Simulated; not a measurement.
# Ta2Bi2O: a trial structure relaxed, part 2 of 4

Where does this trial cell of Ta2Bi2O go when cell and atoms are let free?

DFT PBE, scalar-relativistic, plane waves, PAW. The steps go on from the part before.

**4. A loose first relaxation**

input.yaml

```yaml
crystal:
  lattice:
    - [4.2311517, 0.0, 0.0]
    - [-2.11557585, 3.66428486, 0.0]
    - [0.0, 0.0, 7.69995603]
  atoms:
    - { symbol: Ta, position: [0.0, 0.0, 0.35957223] }
    - { symbol: Ta, position: [0.0, 0.0, 0.07626603] }
    - { symbol: Bi, position: [0.33333333, 0.66666667, 0.7877436] }
    - { symbol: Bi, position: [0.66666667, 0.33333333, 0.7877436] }
    - { symbol: O, position: [0.0, 0.0, 0.71872547] }
basis:
  ecutwfc: 420
kpoints:
  mp_grid: { grid: [6, 6, 2] }
hamiltonian:
  xc: pbe
scf:
  occupations: { method: gaussian, width: 0.1 }
  lower_state_search: "off"
output:
  forces: true
  stress: true
  eigenvalues: true
relax:
  adjacent_minimum: "off"
  f_tol: 0.04
  max_steps: 70
  cell: { stress_tol: 0.4 }
```

Started as:

```
> dft run input.yaml --threads 1 --pin off --max-ram 2560MiB --backend cpu --events-out ev --progress --plain --runs-dir out
```

The program printed:

```text
Warning: RAYON_NUM_THREADS=1 ignored (pool sized by the plan → 1); use --threads N
Engine: dft, x86_64-unknown-linux-gnu
Pseudopotentials: kind: paw
Pseudopotential: Ta, paw, valence charge 13, recommended cutoff 420 eV (normal), Ta.paw
Pseudopotential: Bi, paw, valence charge 15, recommended cutoff 420 eV (normal), Bi.paw
Pseudopotential: O, paw, valence charge 6, recommended cutoff 420 eV (normal), O.paw
Functional definition: PBE
  parameter kappa = 0.804
  parameter beta = 0.06672455060314922
  exchange = pbe_x(kappa = kappa, mu = beta*pi^2/3)
  correlation = pbe_c(beta = beta)
Crystal: 5 atoms, lattice volume = 119.381 Å³
Basis set: ecut = 420 eV, 2335 PW (Γ), exchange–correlation on 60×60×108 points (8 copies of the dense FFT grid, shifted against one another)
Bands: 38, of which v1, the nominal top of the filled ones, is band 31 counted from 1 (30 counted from 0)
Symmetry: 12 space group operations
Space group: P6mm (ITA 183), of the structure as read, at distance tolerance 4.9e-5 Å
k-points: 14 of 72
Non-local potential: Ta, projectors of the file, l = 0: 3, l = 1: 2, l = 2: 2, l = 3: 1
Non-local potential: Bi, projectors of the file, l = 0: 2, l = 1: 2, l = 2: 2, l = 3: 2
Non-local potential: O, projectors of the file, l = 0: 2, l = 1: 2, l = 2: 1
PAW form: soft (Blöchl's): semilocal exchange-correlation on the pseudo side does not see the compensation charge
PAW one-centre angular grid: Ta, 590 points (default); XC on 64 Gauss nodes
PAW one-centre angular grid: Bi, 590 points (default); XC on 64 Gauss nodes
PAW one-centre angular grid: O, 110 points (default); XC on 64 Gauss nodes
Initial density: superposition of atomic densities (neutral atoms: chi_scale 0, normalization atom), corrected by the library's trained network
Initial wavefunctions: pseudopotential atomic-orbital guess
Functional: x = pbe(κ = 0.804, μ = 0.2195149727645171), c = pbe(β = 0.06672455060314922)
SCF iter   1: F=—  HF=-45208.890357 eV  |F-HF|=—  |Δ(HF+E_count)|=         —  Δρ=2.47e-2  dr2=3.16e0  ethr=1.77e-3  ⟨swp⟩=6.2  Hψ=2226  notcnv=0
preconditioner: auto → Kerker (q_TF=auto, 2.446 Å⁻¹)  [metal: Δε(μ)=0.033 eV  Ē_g=6.217 eV  σ=0.100 eV  W_gap=0.18  n_scr=34 (ndim 8)  ℏωp=16.6 eV  f_vac=0.000  D(μ)=3.68/eV (n_scr^D=22)]
SCF iter   2: F=—  HF=-45208.649960 eV  |F-HF|=—  |Δ(HF+E_count)|=   2.40e-1  Δρ=1.20e-2  dr2=1.01e0  ethr=1.77e-3  ⟨swp⟩=1.9  Hψ=673  notcnv=0  defer=10
SCF iter   3: F=—  HF=-45208.545275 eV  |F-HF|=—  |Δ(HF+E_count)|=   1.05e-1  Δρ=3.38e-3  dr2=5.13e-2  ethr=1.63e-3  ⟨swp⟩=2.1  Hψ=627  notcnv=0  defer=12
SCF iter   4: F=—  HF=-45208.539776 eV  |F-HF|=—  |Δ(HF+E_count)|=   5.50e-3  Δρ=2.80e-3  dr2=1.60e-2  ethr=8.28e-5  ⟨swp⟩=1.1  Hψ=657  notcnv=0  defer=16
SCF iter   5: F=—  HF=-45208.538582 eV  |F-HF|=—  |Δ(HF+E_count)|=   1.19e-3  Δρ=1.39e-3  dr2=2.71e-3  ethr=2.58e-5  ⟨swp⟩=2.0  Hψ=540  notcnv=0  defer=16
SCF iter   6: F=—  HF=-45208.538367 eV  |F-HF|=—  |Δ(HF+E_count)|=   2.15e-4  Δρ=6.61e-4  dr2=7.64e-4  ethr=4.38e-6  ⟨swp⟩=1.1  Hψ=515  notcnv=0  defer=16
SCF iter   7: F=—  HF=-45208.538276 eV  |F-HF|=—  |Δ(HF+E_count)|=   9.09e-5  Δρ=8.02e-5  dr2=1.64e-5  ethr=1.23e-6  ⟨swp⟩=1.6  Hψ=527  notcnv=0  defer=16
SCF iter   8: F=—  HF=-45208.538291 eV  |F-HF|=—  |Δ(HF+E_count)|=   1.55e-5  Δρ=2.20e-5  dr2=7.61e-7  ethr=2.65e-8  ⟨swp⟩=2.0  Hψ=652  notcnv=0  defer=16
SCF iter   9: F=-45208.538291 eV  HF=-45208.538291 eV  |F-HF|=6.23e-9  |Δ(HF+E_count)|=   1.05e-7  Δρ=5.59e-6  dr2=5.71e-8  ethr=1.61e-10  ⟨swp⟩=10.8  Hψ=2547  notcnv=0
SCF 1 converged in 9 iterations: F = -45208.538291 eV  dr2 = 5.71e-8
relax step   1: F+E_penalty+E_count = -45208.53829137 eV  Δ(F+E_penalty+E_count) = +0.000e0 eV  max|allowed force component| = 4.287e0 eV/Å  Δτ_max = 0.0000 Å  P = +31.134 GPa  Ω = 119.381 Å³  (9 SCF iters, dr2 threshold 1.00e-7 eV, accepted)
Crystal: 5 atoms, lattice volume = 131.056 Å³
Basis set: ecut = 420 eV, 2599 PW (Γ), exchange–correlation on 60×60×108 points (8 copies of the dense FFT grid, shifted against one another)
Initial density: handed on by an earlier stage of this run
Initial wavefunctions: those handed on with the density
SCF iter   1: F=—  HF=-45211.924014 eV  |F-HF|=—  |Δ(HF+E_count)|=         —  Δρ=2.18e-2  dr2=3.18e0  ethr=3.10e-3  ⟨swp⟩=8.0  Hψ=2528  notcnv=0
preconditioner: auto → Kerker (q_TF=auto, 2.408 Å⁻¹)  [metal: Δε(μ)=0.016 eV  Ē_g=5.770 eV  σ=0.100 eV  W_gap=0.09  n_scr=34 (ndim 8)  ℏωp=15.9 eV  f_vac=0.000  D(μ)=7.80/eV (n_scr^D=86)]
SCF iter   2: F=—  HF=-45211.688643 eV  |F-HF|=—  |Δ(HF+E_count)|=   2.35e-1  Δρ=1.24e-2  dr2=1.27e0  ethr=3.10e-3  ⟨swp⟩=1.0  Hψ=644  notcnv=0
SCF iter   3: F=—  HF=-45211.535984 eV  |F-HF|=—  |Δ(HF+E_count)|=   1.53e-1  Δρ=2.92e-3  dr2=5.35e-2  ethr=2.05e-3  ⟨swp⟩=2.4  Hψ=658  notcnv=0  defer=2
SCF iter   4: F=—  HF=-45211.529001 eV  |F-HF|=—  |Δ(HF+E_count)|=   6.98e-3  Δρ=1.30e-3  dr2=8.06e-3  ethr=8.62e-5  ⟨swp⟩=1.1  Hψ=645  notcnv=0  defer=16
SCF iter   5: F=—  HF=-45211.527958 eV  |F-HF|=—  |Δ(HF+E_count)|=   1.04e-3  Δρ=6.05e-4  dr2=7.53e-4  ethr=1.30e-5  ⟨swp⟩=2.0  Hψ=618  notcnv=0  defer=16
SCF iter   6: F=—  HF=-45211.527864 eV  |F-HF|=—  |Δ(HF+E_count)|=   9.47e-5  Δρ=1.83e-4  dr2=1.04e-4  ethr=1.22e-6  ⟨swp⟩=2.0  Hψ=631  notcnv=0  defer=16
SCF iter   7: F=—  HF=-45211.527914 eV  |F-HF|=—  |Δ(HF+E_count)|=   5.05e-5  Δρ=6.35e-5  dr2=7.72e-6  ethr=1.67e-7  ⟨swp⟩=2.0  Hψ=639  notcnv=0  defer=16
SCF iter   8: F=-45211.527915 eV  HF=-45211.527915 eV  |F-HF|=1.96e-7  |Δ(HF+E_count)|=   1.06e-6  Δρ=1.50e-5  dr2=3.55e-7  ethr=8.06e-10  ⟨swp⟩=9.6  Hψ=2723  notcnv=0
SCF 2 converged in 8 iterations: F = -45211.527915 eV  dr2 = 3.55e-7
relax step   2: F+E_penalty+E_count = -45211.52791541 eV  Δ(F+E_penalty+E_count) = -2.990e0 eV  max|allowed force component| = 1.964e0 eV/Å  Δτ_max = 0.0819 Å  P = +14.348 GPa  Ω = 131.056 Å³  energy of the carried Pulay correction = -9.400e-3 eV  (8 SCF iters, dr2 threshold 5.00e-7 eV, accepted)
Crystal: 5 atoms, lattice volume = 135.531 Å³
Basis set: ecut = 420 eV, 2671 PW (Γ), exchange–correlation on 60×60×108 points (8 copies of the dense FFT grid, shifted against one another)
iter 1 solved again at ethr=1.57e-3 eV; its pass at ethr=3.10e-3 eV (dr2=9.73e-1 eV) is discarded
SCF iter   1: F=—  HF=-45213.615850 eV  |F-HF|=—  |Δ(HF+E_count)|=         —  Δρ=1.52e-2  dr2=9.76e-1  ethr=1.57e-3  ⟨swp⟩=1.0  Hψ=3324  notcnv=0
preconditioner: auto → Kerker (q_TF=auto, 2.395 Å⁻¹)  [metal: Δε(μ)=0.030 eV  Ē_g=5.491 eV  σ=0.100 eV  W_gap=0.17  n_scr=34 (ndim 8)  ℏωp=15.6 eV  f_vac=0.000  D(μ)=6.35/eV (n_scr^D=54)]
SCF iter   2: F=—  HF=-45213.547666 eV  |F-HF|=—  |Δ(HF+E_count)|=   6.82e-2  Δρ=8.26e-3  dr2=3.17e-1  ethr=1.57e-3  ⟨swp⟩=1.0  Hψ=532  notcnv=0
SCF iter   3: F=—  HF=-45213.514770 eV  |F-HF|=—  |Δ(HF+E_count)|=   3.29e-2  Δρ=1.15e-3  dr2=7.97e-3  ethr=5.11e-4  ⟨swp⟩=2.1  Hψ=673  notcnv=0
SCF iter   4: F=—  HF=-45213.514187 eV  |F-HF|=—  |Δ(HF+E_count)|=   5.83e-4  Δρ=3.48e-4  dr2=4.52e-4  ethr=1.29e-5  ⟨swp⟩=1.6  Hψ=667  notcnv=0  defer=2
SCF iter   5: F=—  HF=-45213.514180 eV  |F-HF|=—  |Δ(HF+E_count)|=   6.95e-6  Δρ=1.40e-4  dr2=9.37e-5  ethr=7.29e-7  ⟨swp⟩=2.0  Hψ=658  notcnv=0  defer=2
SCF iter   6: F=—  HF=-45213.514174 eV  |F-HF|=—  |Δ(HF+E_count)|=   6.49e-6  Δρ=6.29e-5  dr2=1.17e-5  ethr=1.51e-7  ⟨swp⟩=2.0  Hψ=608  notcnv=0  defer=2
SCF iter   7: F=—  HF=-45213.514174 eV  |F-HF|=—  |Δ(HF+E_count)|=   2.75e-7  Δρ=2.52e-5  dr2=1.19e-6  ethr=1.88e-8  ⟨swp⟩=2.0  Hψ=685  notcnv=0  defer=2
SCF iter   8: F=-45213.514174 eV  HF=-45213.514174 eV  |F-HF|=1.50e-8  |Δ(HF+E_count)|=   3.95e-8  Δρ=4.93e-6  dr2=3.66e-8  ethr=8.06e-10  ⟨swp⟩=9.0  Hψ=2217  notcnv=0
SCF 3 converged in 8 iterations: F = -45213.514174 eV  dr2 = 3.66e-8
relax step   3: F+E_penalty+E_count = -45213.51417425 eV  Δ(F+E_penalty+E_count) = -1.986e0 eV  max|allowed force component| = 9.684e-1 eV/Å  Δτ_max = 0.1080 Å  P = +6.724 GPa  Ω = 135.531 Å³  energy of the carried Pulay correction = -1.278e-2 eV  (8 SCF iters, dr2 threshold 5.00e-7 eV, accepted)
[... from here on, the SCF cycles and remarks between the steps are left out ...]
relax step   4: F+E_penalty+E_count = -45214.86461202 eV  Δ(F+E_penalty+E_count) = -1.350e0 eV  max|allowed force component| = 1.209e0 eV/Å  Δτ_max = 0.1000 Å  P = +5.010 GPa  Ω = 136.298 Å³  energy of the carried Pulay correction = -1.334e-2 eV  (7 SCF iters, dr2 threshold 5.00e-7 eV, accepted)
relax step   5: F+E_penalty+E_count = -45215.56639272 eV  Δ(F+E_penalty+E_count) = -7.018e-1 eV  max|allowed force component| = 2.779e0 eV/Å  Δτ_max = 0.1251 Å  P = +6.947 GPa  Ω = 136.909 Å³  energy of the carried Pulay correction = -1.379e-2 eV  (11 SCF iters, dr2 threshold 5.00e-7 eV, accepted)
relax step   6: F+E_penalty+E_count = -45216.32621438 eV  Δ(F+E_penalty+E_count) = -7.598e-1 eV  max|allowed force component| = 1.937e0 eV/Å  Δτ_max = 0.1948 Å  P = +4.299 GPa  Ω = 138.675 Å³  energy of the carried Pulay correction = -1.508e-2 eV  (11 SCF iters, dr2 threshold 5.00e-7 eV, accepted)
relax step   7: F+E_penalty+E_count = -45216.47849764 eV  Δ(F+E_penalty+E_count) = -1.523e-1 eV  max|allowed force component| = 3.899e0 eV/Å  Δτ_max = 0.1951 Å  P = +5.669 GPa  Ω = 140.182 Å³  energy of the carried Pulay correction = -1.616e-2 eV  (11 SCF iters, dr2 threshold 5.00e-7 eV, accepted)
relax step   8: F+E_penalty+E_count = -45216.83536022 eV  Δ(F+E_penalty+E_count) = -3.569e-1 eV  max|allowed force component| = 2.051e0 eV/Å  Δτ_max = 0.1973 Å  P = +0.867 GPa  Ω = 146.826 Å³  energy of the carried Pulay correction = -2.080e-2 eV  (9 SCF iters, dr2 threshold 5.00e-7 eV, accepted)
relax step   9: F+E_penalty+E_count = -45217.32976189 eV  Δ(F+E_penalty+E_count) = -4.944e-1 eV  max|allowed force component| = 1.875e0 eV/Å  Δτ_max = 0.1949 Å  P = +0.067 GPa  Ω = 150.223 Å³  energy of the carried Pulay correction = -2.308e-2 eV  (9 SCF iters, dr2 threshold 5.00e-7 eV, accepted)
relax step  10: F+E_penalty+E_count = -45217.91608238 eV  Δ(F+E_penalty+E_count) = -5.863e-1 eV  max|allowed force component| = 1.328e0 eV/Å  Δτ_max = 0.1948 Å  P = -0.333 GPa  Ω = 151.994 Å³  energy of the carried Pulay correction = -2.425e-2 eV  (8 SCF iters, dr2 threshold 5.00e-7 eV, accepted)
relax step  11: F+E_penalty+E_count = -45218.49335498 eV  Δ(F+E_penalty+E_count) = -5.773e-1 eV  max|allowed force component| = 1.343e0 eV/Å  Δτ_max = 0.1948 Å  P = -0.652 GPa  Ω = 152.472 Å³  energy of the carried Pulay correction = -2.456e-2 eV  (8 SCF iters, dr2 threshold 5.00e-7 eV, accepted)
relax step  12: F+E_penalty+E_count = -45219.02292994 eV  Δ(F+E_penalty+E_count) = -5.296e-1 eV  max|allowed force component| = 8.272e-1 eV/Å  Δτ_max = 0.1963 Å  P = -0.655 GPa  Ω = 151.427 Å³  energy of the carried Pulay correction = -2.387e-2 eV  (8 SCF iters, dr2 threshold 5.00e-7 eV, accepted)
relax step  13: F+E_penalty+E_count = -45219.43375402 eV  Δ(F+E_penalty+E_count) = -4.108e-1 eV  max|allowed force component| = 1.067e0 eV/Å  Δτ_max = 0.1961 Å  P = -0.730 GPa  Ω = 150.350 Å³  energy of the carried Pulay correction = -2.316e-2 eV  (7 SCF iters, dr2 threshold 5.00e-7 eV, accepted)
relax step  14: F+E_penalty+E_count = -45219.84955272 eV  Δ(F+E_penalty+E_count) = -4.158e-1 eV  max|allowed force component| = 9.427e-1 eV/Å  Δτ_max = 0.1921 Å  P = +0.302 GPa  Ω = 147.204 Å³  energy of the carried Pulay correction = -2.105e-2 eV  (7 SCF iters, dr2 threshold 5.00e-7 eV, accepted)
relax step  15: F+E_penalty+E_count = -45220.21732859 eV  Δ(F+E_penalty+E_count) = -3.678e-1 eV  max|allowed force component| = 6.523e-1 eV/Å  Δτ_max = 0.1958 Å  P = -0.271 GPa  Ω = 147.534 Å³  energy of the carried Pulay correction = -2.128e-2 eV  (7 SCF iters, dr2 threshold 5.00e-7 eV, accepted)
relax step  16: F+E_penalty+E_count = -45220.40549187 eV  Δ(F+E_penalty+E_count) = -1.882e-1 eV  max|allowed force component| = 7.474e-1 eV/Å  Δτ_max = 0.1950 Å  P = +0.076 GPa  Ω = 146.487 Å³  energy of the carried Pulay correction = -2.057e-2 eV  (7 SCF iters, dr2 threshold 5.00e-7 eV, accepted)
relax step  17: F+E_penalty+E_count = -45220.42035855 eV  Δ(F+E_penalty+E_count) = -1.487e-2 eV  max|allowed force component| = 1.678e-2 eV/Å  Δτ_max = 0.0438 Å  P = -0.042 GPa  Ω = 146.602 Å³  energy of the carried Pulay correction = -2.064e-2 eV  (7 SCF iters, dr2 threshold 5.00e-7 eV, accepted)
relax step  18: F+E_penalty+E_count = -45220.78156686 eV  Δ(F+E_penalty+E_count) = -3.612e-1 eV  max|allowed force component| = 1.764e-2 eV/Å  Δτ_max = 0.0000 Å  P = +2.692 GPa  Ω = 146.602 Å³  stress off target by 3.98e0 GPa  SCF on the basis re-selected at this cell (its energy is not comparable with the rows above)  (8 SCF iters)
relax step  19: F+E_penalty+E_count = -45220.85256033 eV  Δ(F+E_penalty+E_count) = -7.099e-2 eV  max|allowed force component| = 5.710e-3 eV/Å  Δτ_max = 0.0073 Å  P = +1.284 GPa  Ω = 150.396 Å³  energy of the carried Pulay correction = -3.022e-3 eV  (6 SCF iters, dr2 threshold 5.00e-7 eV, accepted)
relax step  20: F+E_penalty+E_count = -45220.87121457 eV  Δ(F+E_penalty+E_count) = -1.865e-2 eV  max|allowed force component| = 5.581e-2 eV/Å  Δτ_max = 0.0018 Å  P = +0.041 GPa  Ω = 154.054 Å³  energy of the carried Pulay correction = -6.442e-3 eV  (6 SCF iters, dr2 threshold 5.00e-7 eV, accepted)
relax step  21: F+E_penalty+E_count = -45220.87122348 eV  Δ(F+E_penalty+E_count) = -8.916e-6 eV  max|allowed force component| = 9.020e-3 eV/Å  Δτ_max = 0.0028 Å  P = +0.003 GPa  Ω = 154.174 Å³  energy of the carried Pulay correction = -6.569e-3 eV  (5 SCF iters, dr2 threshold 1.95e-7 eV, accepted)
iter 1 solved again at ethr=1.94e-7 eV; its pass at ethr=3.10e-3 eV (dr2=1.20e-4 eV) is discarded
SCF iter   1: F=—  HF=-45220.872266 eV  |F-HF|=—  |Δ(HF+E_count)|=         —  Δρ=3.92e-4  dr2=1.84e-5  ethr=1.94e-7  ⟨swp⟩=4.1  Hψ=3739  notcnv=0
preconditioner: auto → LDOS  [metal: Δε(μ)=0.027 eV  Ē_g=6.086 eV  σ=0.100 eV  W_gap=0.15  n_scr=22 (ndim 8)  ℏωp=14.7 eV  f_vac=0.183  D(μ)=4.95/eV (n_scr^D=40)  β→1.0]
SCF iter   2: F=—  HF=-45220.878373 eV  |F-HF|=—  |Δ(HF+E_count)|=   6.11e-3  Δρ=1.40e-4  dr2=2.41e-5  ethr=2.97e-8  ⟨swp⟩=3.0  Hψ=883  notcnv=0
SCF iter   3: F=—  HF=-45220.878374 eV  |F-HF|=—  |Δ(HF+E_count)|=   1.60e-6  Δρ=3.62e-5  dr2=2.07e-6  ethr=2.97e-8  ⟨swp⟩=2.4  Hψ=680  notcnv=0
SCF iter   4: F=—  HF=-45220.878368 eV  |F-HF|=—  |Δ(HF+E_count)|=   5.79e-6  Δρ=4.63e-6  dr2=6.76e-8  ethr=3.34e-9  ⟨swp⟩=2.0  Hψ=682  notcnv=0
SCF iter   5: F=—  HF=-45220.878368 eV  |F-HF|=—  |Δ(HF+E_count)|=   2.42e-8  Δρ=2.40e-6  dr2=2.74e-8  ethr=1.09e-10  ⟨swp⟩=2.8  Hψ=982  notcnv=0
SCF iter   6: F=-45220.878368 eV  HF=-45220.878368 eV  |F-HF|=5.82e-11  |Δ(HF+E_count)|=   4.47e-9  Δρ=5.98e-7  dr2=7.14e-10  ethr=5.16e-12  ⟨swp⟩=4.6  Hψ=2534  notcnv=0
SCF 22 converged in 6 iterations: F = -45220.878368 eV  dr2 = 7.14e-10
relax step  22: F+E_penalty+E_count = -45220.87836839 eV  Δ(F+E_penalty+E_count) = -7.145e-3 eV  max|allowed force component| = 8.420e-3 eV/Å  Δτ_max = 0.0000 Å  P = +0.012 GPa  Ω = 154.174 Å³  stress off target by 3.07e-2 GPa  SCF on the basis re-selected at this cell (its energy is not comparable with the rows above)  (6 SCF iters)
basis re-selected at this cell: Δ(F+E_penalty+E_count) = -7.145e-3 eV, ΔP = +0.008 GPa vs the last step (what re-selecting the basis moved, of the pressure what is left beyond the Pulay correction that the steps carried, after the strain that the cell walked since its last selection, with what the two solves' SCF thresholds leave and, on support functions, any second-order correction that the steps lacked; it is no measure of the basis error at this ecutwfc). This SCF's stress stands 3.07e-2 GPa from its target on what of the cell is left free (relax.cell.stress_tol is 4.00e-1 GPa) and its largest allowed force component is 8.42e-3 eV/Å (relax.f_tol is 4.00e-2 eV/Å): within both
SCF converged after 6 iterations
Free energy (F): -45220.878368 eV
Harris-Foulkes:  -45220.878368 eV  (|F-HF|=5.82e-11)
Internal energy: -45220.853682 eV  (E = F + TS)
E sigma→0 (E₀):  -45220.866025 eV
Entropy (-TS):   -0.024686 eV (-4.937 meV/atom)
Fermi energy:    8.740884 eV
--- Per-component energies (eV) ---
  E_band       = -771.009251
  E_kinetic    = 1505.666061
  E_local      = -6959.873148  (includes V_loc(G=0)·N_el)
  E_nonlocal   = 1197.947688
  E_hartree    = 2550.947480
  E_xc         = -807.654171
  E_vxc        = -783.299192  (∫ρ·V_xc dr)
  E_paw        = -38277.822473  (= ΣΔE_a)
  E_vpaw       = -833.348082  (= ΣTr[D̂ρ^β])
  E_aug_tail   = 0.001803  (compensation charges beyond the density's cutoff)
  E_ewald      = -4430.066921
  E_smearing   = -0.024686  (= −TS)
  E_closure    = 0.000000  (closes the sum)
  Σ components = -45220.878368   (vs F -45220.878368, Δ=0.00e0)
--- Forces (eV/Å), atoms counted from 1 ---
  atom   1  Ta    -0.00000000    -0.00000000     0.00842473
  atom   2  Ta     0.00000000     0.00000000    -0.00566128
  atom   3  Bi     0.00000000     0.00000000    -0.00013281
  atom   4  Bi     0.00000000    -0.00000000    -0.00013281
  atom   5  O      0.00000000     0.00000000    -0.00247564
  max |Σ_I F_I| component: 2.22e-5 eV/Å
--- Stress (GPa, compression-positive) ---
        0.030702      -0.000000       0.000000
       -0.000000       0.030702       0.000000
        0.000000       0.000000      -0.026387
  P = ⅓ Tr σ = 0.0117 GPa (0.117 kbar)
--- Band table (eV; the first three rows and the last of 14) ---
  k-point 0: bands = ["-60.1366", "-60.0663", "-27.1316", "-26.6823", "-26.6823", "-26.5787", "-26.5787", "-26.2406", "-14.4132", "-14.4132", "-14.3337", "-14.2860", "-14.2860", "-14.2511", "-14.2511", "-14.1581", "-14.1581", "-14.0908", "-10.9906", "-4.3377", "0.1886", "2.0998", "3.2271", "3.2271", "4.5365", "4.5370", "4.5370", "6.7167", "6.7167", "7.8879", "8.2957", "8.8827", "8.8827", "10.0937", "10.6498", "10.6498", "10.7925", "10.7925"]
  k-point 1: bands = ["-60.1361", "-60.0667", "-27.0450", "-26.6786", "-26.6786", "-26.5825", "-26.5825", "-26.3451", "-14.4132", "-14.4132", "-14.3335", "-14.2860", "-14.2860", "-14.2510", "-14.2510", "-14.1581", "-14.1581", "-14.0907", "-10.8408", "-4.3533", "0.1918", "1.1345", "3.4282", "3.4282", "4.3002", "4.5589", "4.5589", "6.1936", "6.1936", "8.7338", "8.7338", "8.9547", "9.8585", "9.9504", "10.6274", "10.6274", "10.8989", "10.8989"]
  k-point 2: bands = ["-60.1366", "-60.0663", "-27.1315", "-26.6825", "-26.6823", "-26.5788", "-26.5788", "-26.2406", "-14.4443", "-14.4372", "-14.3475", "-14.2882", "-14.2794", "-14.2178", "-14.2097", "-14.1654", "-14.1557", "-14.0934", "-10.9899", "-4.1607", "-0.3779", "2.1018", "3.1975", "3.2015", "4.3979", "4.7941", "4.9773", "6.5859", "6.9617", "7.9810", "8.2366", "8.7083", "8.9742", "10.4536", "10.5431", "10.5896", "10.6402", "10.6957"]
  k-point 13: bands = ["-60.1362", "-60.0667", "-27.0448", "-26.6792", "-26.6792", "-26.5829", "-26.5829", "-26.3451", "-14.5544", "-14.4110", "-14.4110", "-14.3028", "-14.2223", "-14.2223", "-14.1429", "-14.1320", "-14.1320", "-14.0984", "-10.8389", "-2.6571", "-2.6571", "0.9188", "3.1052", "3.3479", "3.3479", "6.4360", "6.4360", "6.6393", "6.6393", "7.9083", "8.5847", "8.5847", "9.8837", "9.8837", "10.0794", "10.4772", "10.4772", "10.8624"]
--- Relaxed structure (20 steps of the walk, 20 accepted, 2 SCFs on fresh bases) ---
  F+E_penalty+E_count = -45220.87836839 eV   max|allowed force component| = 8.420e-3 eV/Å   (the final SCF, on the basis selected at the relaxed cell)
  cell:  # Å, volume = 154.1739 Å³
    - [5.257305343248555, 3.234588525475385e-33, 3.585743012244361e-34]
    - [-2.6286526716242773, 4.552959982704916, -1.182552309704052e-33]
    - [-5.6470024948966365e-33, 3.6893749633324694e-33, 6.441005792579911]
  atoms:
    - { symbol: Ta, position: [-1.790504036102969e-34, 8.190522693757617e-35, 0.24934676646217127] }
    - { symbol: Ta, position: [-7.049483776610447e-35, 1.1694489621568364e-34, -0.15734372418777903] }
    - { symbol: Bi, position: [0.3333333333333333, 0.6666666666666666, 1.046016700966148] }
    - { symbol: Bi, position: [0.6666666666666666, 0.3333333333333333, 1.046016700966148] }
    - { symbol: O, position: [-8.215228490293311e-35, -4.29235948656816e-35, 0.5460144857933114] }
```

Wall time 4 min (1 thread of AMD EPYC (Zen 3), shared host); peak memory 0.43 GiB.

Relaxation path:

| step | E - E(step 1) (eV/cell) | largest force component (eV/Å) | pressure (GPa) | volume (Å³) |
| --- | --- | --- | --- | --- |
| 1 | 0.0000 | 4.2866 | 31.13 | 119.38 |
| 2 | -2.9896 | 1.9639 | 14.35 | 131.06 |
| 3 | -4.9759 | 0.9684 | 6.72 | 135.53 |
| 4 | -6.3263 | 1.2088 | 5.01 | 136.30 |
| 5 | -7.0281 | 2.7794 | 6.95 | 136.91 |
| 6 | -7.7879 | 1.9375 | 4.30 | 138.67 |
| 7 | -7.9402 | 3.8987 | 5.67 | 140.18 |
| 8 | -8.2971 | 2.0510 | 0.87 | 146.83 |
| 9 | -8.7915 | 1.8750 | 0.07 | 150.22 |
| 10 | -9.3778 | 1.3275 | -0.33 | 151.99 |
| 11 | -9.9551 | 1.3429 | -0.65 | 152.47 |
| 12 | -10.4846 | 0.8272 | -0.66 | 151.43 |
| 13 | -10.8955 | 1.0666 | -0.73 | 150.35 |
| 14 | -11.3113 | 0.9427 | 0.30 | 147.20 |
| 15 | -11.6790 | 0.6523 | -0.27 | 147.53 |
| 16 | -11.8672 | 0.7474 | 0.08 | 146.49 |
| 17 | -11.8821 | 0.0168 | -0.04 | 146.60 |
| 18 | -12.2433 | 0.0176 | 2.69 | 146.60 |
| 19 | -12.3143 | 0.0057 | 1.28 | 150.40 |
| 20 | -12.3329 | 0.0558 | 0.04 | 154.05 |
| 21 | -12.3329 | 0.0090 | 0.00 | 154.17 |
| 22 | -12.3401 | 0.0084 | 0.01 | 154.17 |

Step 1 is the start. Steps 18, 22 each repeat the geometry before them on a plane-wave basis chosen anew, so the energy can jump there without any move.

|  | before | after | change |
| --- | --- | --- | --- |
| a (Å) | 4.231 | 5.257 | +24.3 % |
| b (Å) | 4.231 | 5.257 | +24.3 % |
| c (Å) | 7.700 | 6.441 | -16.4 % |
| volume (Å³/atom) | 23.88 | 30.83 | +29.1 % |
| shortest distance (Å) | 2.181 | 1.911 | -12.4 % |
| space group (0.01 Å) | P6mm | P6/mmm | changed |

[end of part 2 of 4]
